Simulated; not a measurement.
**C3H5F (allyl fluoride): PBE/def2-SVP**

What is the electronic atomisation energy of C3H5F (allyl fluoride) at PBE/def2-SVP? 

Program for the calculation: unnamed code.

### Step 1. Starting point

C3H5F has 9 atoms, charge 0, and is taken as a singlet. As SMILES, `C=CCF`. The shape is that of a PBE0-D4/def2-TZVP optimisation.

Bond lengths: C1–C2 1.324 Å, C2–C3 1.486 Å, C3–F4 1.387 Å, C1–H5 1.084 Å, C1–H6 1.086 Å, C2–H7 1.087 Å, C3–H8 1.096 Å, C3–H9 1.094 Å. Some angles: C1–C2–C3 123.6°, C2–C3–F4 110.3°, C1–C2–H7 120.6°, C3–C2–H7 115.9°, C2–C1–H5 121.7°, C2–C1–H6 121.3°, C2–C3–H8 111.1°, C2–C3–H9 111.2°, F4–C3–H8 106.9°, F4–C3–H9 108.2°.

### Step 2. A single-point energy at PBE/def2-SVP

molecule.yaml

```yaml
crystal:
  periodic: [false, false, false]
  atoms:
    - {symbol: C, position_ang: [-0.578000, 1.122500, -0.608000]}
    - {symbol: C, position_ang: [0.352500, 0.215400, -0.353400]}
    - {symbol: C, position_ang: [0.200500, -0.852800, 0.668500]}
    - {symbol: F, position_ang: [0.430500, -2.098200, 0.102300]}
    - {symbol: H, position_ang: [-0.422500, 1.909200, -1.336700]}
    - {symbol: H, position_ang: [-1.531700, 1.114000, -0.089100]}
    - {symbol: H, position_ang: [1.299800, 0.230700, -0.886500]}
    - {symbol: H, position_ang: [0.929800, -0.730800, 1.477200]}
    - {symbol: H, position_ang: [-0.806800, -0.852300, 1.094700]}
basis:
  gaussian: {orbitals: def2-SVP}
accuracy: high
output: {orbitals: {seedname: orbitals}}
hamiltonian: {xc: pbe}
```

The run is started by

```
$ dft run molecule.yaml --threads 1 --pin off --max-ram 3480MiB --events-out events.jsonl --progress --plain --runs-dir runs
```

Output:

```text
Warning: RAYON_NUM_THREADS=1 ignored (pool sized by the plan → 1); use --threads N
Functional definition: PBE
  name "PBE"
  parameter kappa = 0.804
  parameter beta = 0.06672455060314922
  exchange = pbe_x(kappa = kappa, mu = beta*pi^2/3)
  correlation = pbe_c(beta = beta)
1938 factors; integrals over basis functions are off by at most 3.5e-9 eV
mean field evaluation 1: about -5890.4055 eV, gradient 4.9e1 eV
mean field evaluation 2: about -5886.1579 eV, gradient 6.3e1 eV
mean field evaluation 4: about -5896.9474 eV, gradient 3.9e0 eV
mean field evaluation 8: about -5896.9633 eV, gradient 2.5e-1 eV
mean field evaluation 16: about -5896.9635 eV, gradient 1.3e-5 eV
mean field -5896.96348607 eV, -216.7094110076 hartree, gradient 6.0e-9 eV, S^2 0.000000; 0 other end points of the search recorded, 0 dependent functions left out
reference -5896.96348906 eV, -216.7094111176 hartree; 16, 16 occupied and 65, 65 virtual orbitals, 1938 factors
Total energy: -5896.96348906 eV, -216.7094111176 hartree
```

Run time: 4.2 s. Hardware: 1 thread of Arm Neoverse V2, shared host; peak memory 0.2 GiB.

### Step 3. The C atom, same level

molecule.yaml

```yaml
crystal:
  periodic: [false, false, false]
  atoms:
    - {symbol: C, position_ang: [0.000000, 0.000000, 0.000000]}
basis:
  gaussian: {orbitals: def2-SVP}
magnetization: {spin_polarized: true, initial_magnetization: 2}
hamiltonian: {xc: {name: PBE}}
accuracy: high
```

Run the same way, it converges to -37.75124 Eh (log not shown).

### Step 4. The F atom at the same level

run.yaml

```yaml
crystal:
  periodic: [false, false, false]
  atoms:
    - {symbol: F, position_ang: [0.000000, 0.000000, 0.000000]}
basis:
  gaussian:
    orbitals: def2-SVP
magnetization:
  spin_polarized: true
  initial_magnetization: 1
hamiltonian:
  xc: pbe
accuracy: high
```

Run the same way, it converges to -99.53976 Eh (log not shown).

### Step 5. The H atom at the same level

in.yaml

```yaml
basis:
  gaussian: {orbitals: def2-SVP}
crystal:
  periodic: [false, false, false]
  atoms:
    - {symbol: H, position_ang: [0.000000, 0.000000, 0.000000]}
magnetization: {spin_polarized: true, initial_magnetization: 1}
hamiltonian: {xc: {name: PBE}}
accuracy: high
```

Run the same way, it converges to -0.49863 Eh (log not shown).

### Step 6. Outcome

At PBE/def2-SVP:

| quantity | value |
| --- | --- |
| molecule: total energy | -216.70941 Eh |
| molecule: HOMO energy | -6.73 eV |
| molecule: LUMO energy | -1.07 eV |
| molecule: HOMO–LUMO gap | 5.66 eV |
| C atom: total energy | -37.75124 Eh |
| C atom: ⟨S²⟩ | 2.002 |
| F atom: total energy | -99.53976 Eh |
| F atom: ⟨S²⟩ | 0.751 |
| H atom: total energy | -0.49863 Eh |
| H atom: ⟨S²⟩ | 0.750 |
| electronic atomisation energy | 38.716 eV |

Taking the molecule apart into free atoms costs 38.72 eV (3736 kJ/mol), before zero-point energy and without spin-orbit coupling.
